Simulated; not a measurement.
# YHg: the cost of one run

Method: DFT LDA, scalar-relativistic, plane waves, PAW.

## 1. The system as given

The structure is cubic, space group Pm-3m (No. 221). Conventional cell: a = 3.682 Å, b = 3.682 Å, c = 3.682 Å, α = 90.00°, β = 90.00°, γ = 90.00°. Around Y (site symmetry m-3m) lie 8 Hg at 3.19 Å. Hg (site symmetry m-3m) is surrounded by 8 Y at 3.19 Å.

Coordinates:

```
CELL_PARAMETERS angstrom
3.68200 0.00000 0.00000
0.00000 3.68200 0.00000
0.00000 0.00000 3.68200
ATOMIC_POSITIONS crystal
Y 0.50000 0.50000 0.50000
Hg 0.00000 0.00000 0.00000
```

No relaxation comes first: the listed cell is the starting point.

## 2. The reference cell

Reference values: F = -17269.2742 eV; pressure -3.46 GPa; largest force 0.000 eV/Å; gap on the mesh none (metal). It was computed beforehand with the settings of the runs below.

## 3. Setting up an energy map of one atom

Atom 1 (Y) is moved by p along (1.000, 0.000, 0.000) and q along (0.000, 0.000, 1.000) (Å), all else fixed; its images in the other cells move with it. Points alike by symmetry are run once.

## 4. p = -0.600, q = -0.600

input.yaml

```yaml
crystal:
  lattice:
    - [3.682, 0.0, 0.0]
    - [0.0, 3.682, 0.0]
    - [0.0, 0.0, 3.682]
  atoms:
    - { symbol: "Y", position: [0.3370450842, 0.5, 0.3370450842] }
    - { symbol: Hg, position: [0.0, 0.0, 0.0] }
basis:
  ecutwfc: 420
kpoints:
  mp_grid: { grid: [14, 14, 14] }
hamiltonian:
  xc: lda
scf:
  occupations: { method: gaussian, width: 0.15 }
output:
  forces: true
  stress: true
  eigenvalues: true
```

On the command line:

```console
> dft run input.yaml --threads 1 --pin off --max-ram 1228MiB --backend cpu --events-out ev --progress --plain --runs-dir out
```

What time and memory should one allow on 1 thread of an x86-64 CPU, shared host?

About 13 s, with a peak of 0.73 GiB.
